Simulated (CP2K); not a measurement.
# BBrCl2 (SMILES ClB(Cl)Br): PBE/DZVP-MOLOPT-SR-GTH (core potential)

What is the vertical singlet–triplet gap of BBrCl2 at PBE/DZVP-MOLOPT-SR-GTH (core potential)? 

Program for the calculation: CP2K 2026.2.

1 further run of the same task is left out (set aside as unsound or not needed).

## (1) The system as given

BBrCl2 has 4 atoms, charge 0, and is taken as a singlet. As SMILES, `ClB(Cl)Br`. The coordinates come from a PBE0-D4/def2-TZVP relaxation.

Bond lengths: Cl1–B2 1.735 Å, B2–Cl3 1.735 Å, B2–Br4 1.901 Å. Angles: Cl1–B2–Cl3 120.1°, Cl1–B2–Br4 119.9°, Cl3–B2–Br4 119.9°.

## (2) The energy at PBE/DZVP-MOLOPT-SR-GTH (core potential)

run.inp

```
&FORCE_EVAL
   METHOD QS
   &DFT
      BASIS_SET_FILE_NAME BASIS_MOLOPT
      POTENTIAL_FILE_NAME GTH_POTENTIALS
      &QS
         METHOD GPW
         EPS_DEFAULT 1.0E-10
      &END QS
      # real-space grids
      &MGRID
         CUTOFF 400
         REL_CUTOFF 50
         NGRIDS 4
      &END MGRID
      &POISSON
         PERIODIC NONE
         POISSON_SOLVER MULTIPOLE
      &END POISSON
      # SCF settings
      &SCF
         SCF_GUESS ATOMIC
         EPS_SCF 1.0E-06
         MAX_SCF 50
         &OT
            MINIMIZER CG
            PRECONDITIONER FULL_SINGLE_INVERSE
         &END OT
         &OUTER_SCF
            EPS_SCF 1.0E-06
            MAX_SCF 8
         &END OUTER_SCF
      &END SCF
      &XC
         &XC_FUNCTIONAL PBE
         &END XC_FUNCTIONAL
      &END XC
      &PRINT
         &MOMENTS
            PERIODIC F
            REFERENCE COM
            MAX_MOMENT 1
         &END MOMENTS
         &MO_CUBES
            NLUMO 1
            NHOMO -1
            WRITE_CUBE F
         &END MO_CUBES
         &HIRSHFELD OFF
         &END HIRSHFELD
      &END PRINT
   &END DFT
   &SUBSYS
      # box in angstrom
      &CELL
         ABC 8.6 9.7 9.7
         PERIODIC NONE
      &END CELL
      &COORD
         UNIT bohr
         Cl     1.1000096     1.2585576     2.8549982
         B      0.0702978    -0.0719986     0.0417629
         Cl     0.8396053    -3.1732281    -0.6908839
         Br    -1.9050329     1.8729076    -2.2442387
      &END COORD
      &TOPOLOGY
         &CENTER_COORDINATES
         &END CENTER_COORDINATES
      &END TOPOLOGY
      &KIND Cl
         BASIS_SET DZVP-MOLOPT-SR-GTH-q7
         POTENTIAL GTH-PBE-q7
      &END KIND
      &KIND B
         BASIS_SET DZVP-MOLOPT-SR-GTH-q3
         POTENTIAL GTH-PBE-q3
      &END KIND
      &KIND Br
         BASIS_SET DZVP-MOLOPT-SR-GTH-q7
         POTENTIAL GTH-PBE-q7
      &END KIND
   &END SUBSYS
&END FORCE_EVAL

&GLOBAL
   PROJECT_NAME run
   RUN_TYPE ENERGY
   PRINT_LEVEL MEDIUM
&END GLOBAL
```

On the command line:

```
$ OMP_NUM_THREADS=1 cp2k.psmp run.inp > run.out
```

Log:

```text
CP2K| version string:                                       CP2K version 2026.2
[...]
 GLOBAL| Method name                                                        CP2K
[...]
 GLOBAL| Run type                                                         ENERGY
[...]
 DFT| Spin restricted Kohn-Sham (RKS) calculation                            RKS
 DFT| Multiplicity                                                             1
[...]
 DFT| Charge                                                                   0
[...]
 FUNCTIONAL| PBE:
 QS| Method:                                                                 GPW
[...]
 QS| Density cutoff [a.u.]:                                                200.0
[...]
 QS| Relative density cutoff [a.u.]:                                        25.0
[...]
                             - Atoms:                                          4
[...]
                             - Spherical basis functions:                     52
[...]
 Number of electrons:                                                         24
[...]
     1 OT CG       0.80E-01    0.7     0.13141960       -44.8670996585 -4.49E+01
[...]
    26 OT CG       0.15E+00    0.7     0.00000080       -46.2987668114 -5.38E-11
  *** SCF run converged in    26 steps ***
[...]
  Overlap energy of the core charge distribution:               0.00000050000334
  Self energy of the core charge distribution:               -101.13226417226694
  Core Hamiltonian energy:                                     23.67655112506176
  Hartree energy:                                              40.63925566410343
  Exchange-correlation energy:                                 -9.48230992831257
  Total energy:                                               -46.29876681141099
[...]
                     Mulliken Population Analysis
 #  Atom  Element  Kind  Atomic population                           Net charge
       1     Cl       1          6.999080                              0.000920
       2     B        2          2.899310                              0.100690
       3     Cl       1          6.998585                              0.001415
       4     Br       3          7.103025                             -0.103025
 # Total charge                             24.000000                  0.000000
[...]
  Dipole moment [Debye]
    X=  0.7106327E-01 Y= -0.7988368E-01 Z=  0.8562269E-01  Total=      0.1369768
[...]
 HOMO - LUMO gap [eV] :    4.545235
 ENERGY| Total FORCE_EVAL ( QS ) energy [hartree]            -46.298766811410985
[...]
```

It took 33 s on 1 thread of Arm Neoverse V2, shared host; peak memory 0.67 GiB.

## (3) The triplet at the same level

molecule.xyz

```xyz
4

Cl     0.582100     0.666000     1.510800
B      0.037200    -0.038100     0.022100
Cl     0.444300    -1.679200    -0.365600
Br    -1.008100     0.991100    -1.187600
```

molecule.inp

```
&GLOBAL
   PROJECT molecule
   RUN_TYPE ENERGY
   PRINT_LEVEL MEDIUM
&END GLOBAL

&FORCE_EVAL
   METHOD QS
   &DFT
      BASIS_SET_FILE_NAME BASIS_MOLOPT
      POTENTIAL_FILE_NAME GTH_POTENTIALS
      MULTIPLICITY 3
      UNRESTRICTED_KOHN_SHAM T
      &QS
         METHOD GPW
         EPS_DEFAULT 1.0E-10
      &END QS
      &MGRID
         CUTOFF 400
         REL_CUTOFF 50
         NGRIDS 4
      &END MGRID
      &POISSON
         PERIODIC NONE
         POISSON_SOLVER MULTIPOLE
      &END POISSON
      &SCF
         SCF_GUESS ATOMIC
         EPS_SCF 1.0E-06
         MAX_SCF 40
         &OT
            MINIMIZER DIIS
            PRECONDITIONER FULL_SINGLE_INVERSE
         &END OT
         &OUTER_SCF
            EPS_SCF 1.0E-06
            MAX_SCF 5
         &END OUTER_SCF
      &END SCF
      &XC
         &XC_FUNCTIONAL PBE
         &END XC_FUNCTIONAL
      &END XC
      &PRINT
         &MOMENTS
            PERIODIC F
            REFERENCE COM
            MAX_MOMENT 1
         &END MOMENTS
         &MO_CUBES
            NLUMO 1
            NHOMO -1
            WRITE_CUBE F
         &END MO_CUBES
         &HIRSHFELD OFF
         &END HIRSHFELD
      &END PRINT
   &END DFT
   &SUBSYS
      &CELL
         ABC 8.6 9.7 9.7
         PERIODIC NONE
      &END CELL
      &TOPOLOGY
         COORD_FILE_NAME molecule.xyz
         COORD_FILE_FORMAT XYZ
         &CENTER_COORDINATES
         &END CENTER_COORDINATES
      &END TOPOLOGY
      &KIND Cl
         BASIS_SET DZVP-MOLOPT-SR-GTH-q7
         POTENTIAL GTH-PBE-q7
      &END KIND
      &KIND B
         BASIS_SET DZVP-MOLOPT-SR-GTH-q3
         POTENTIAL GTH-PBE-q3
      &END KIND
      &KIND Br
         BASIS_SET DZVP-MOLOPT-SR-GTH-q7
         POTENTIAL GTH-PBE-q7
      &END KIND
   &END SUBSYS
&END FORCE_EVAL
```

On the command line:

```
$ OMP_NUM_THREADS=1 cp2k.psmp -i molecule.inp -o molecule.out
```

Log:

```text
CP2K| version string:                                       CP2K version 2026.2
[...]
 GLOBAL| Method name                                                        CP2K
[...]
 GLOBAL| Run type                                                         ENERGY
[...]
 DFT| Spin unrestricted (spin-polarized) Kohn-Sham calculation               UKS
 DFT| Multiplicity                                                             3
[...]
 DFT| Charge                                                                   0
[...]
 FUNCTIONAL| PBE:
 QS| Method:                                                                 GPW
[...]
 QS| Density cutoff [a.u.]:                                                200.0
[...]
 QS| Relative density cutoff [a.u.]:                                        25.0
[...]
                             - Atoms:                                          4
[...]
                             - Spherical basis functions:                     52
[...]
 Number of electrons:                                                         13
[...]
     1 OT DIIS     0.80E-01    1.2     0.07115793       -44.9248822400 -4.49E+01
[...]
    17 OT DIIS     0.80E-01    1.2     0.00000091       -46.1300997895 -2.43E-10
  *** SCF run converged in    17 steps ***
[...]
  Overlap energy of the core charge distribution:               0.00000050000320
  Self energy of the core charge distribution:               -101.13226417226694
  Core Hamiltonian energy:                                     23.83360871843714
  Hartree energy:                                              40.65011210005174
  Exchange-correlation energy:                                 -9.48155693567806
  Total energy:                                               -46.13009978945291
[...]
                     Mulliken Population Analysis
 #  Atom  Element  Kind  Atomic population (alpha,beta) Net charge  Spin moment
       1     Cl       1         3.661593     3.311090     0.027317     0.350503
       2     B        2         1.955127     1.135472    -0.090599     0.819655
       3     Cl       1         3.661651     3.311397     0.026952     0.350254
       4     Br       3         3.721629     3.242041     0.036330     0.479588
 # Total charge and spin       13.000000    11.000000     0.000000     2.000000
[...]
  Dipole moment [Debye]
    X= -0.4211047E+00 Y=  0.4109719E+00 Z= -0.4800762E+00  Total=      0.7594078
[...]
 HOMO - LUMO gap [eV] :    0.413327
 ENERGY| Total FORCE_EVAL ( QS ) energy [hartree]            -46.130099789452913
[...]
```

Run time: 2.1 min. Hardware: 1 thread of Arm Neoverse V2, shared host; peak memory 0.84 GiB.

## (4) What came out

Level: PBE/DZVP-MOLOPT-SR-GTH (core potential).

| quantity | value |
| --- | --- |
| singlet: total energy | -46.29877 Eh |
| singlet: dipole moment | 0.14 D |
| singlet: HOMO energy | -7.13 eV |
| singlet: LUMO energy | -2.59 eV |
| singlet: HOMO–LUMO gap | 4.55 eV |
| triplet: total energy | -46.13010 Eh |
| triplet: dipole moment | 0.76 D |
| triplet: HOMO energy (highest over α and β) | -2.58 eV |
| triplet: ⟨S²⟩ | 2.005 |
| vertical energy of the triplet above the singlet | 4.590 eV |

At this shape the triplet lies 4.59 eV (443 kJ/mol) above the singlet.
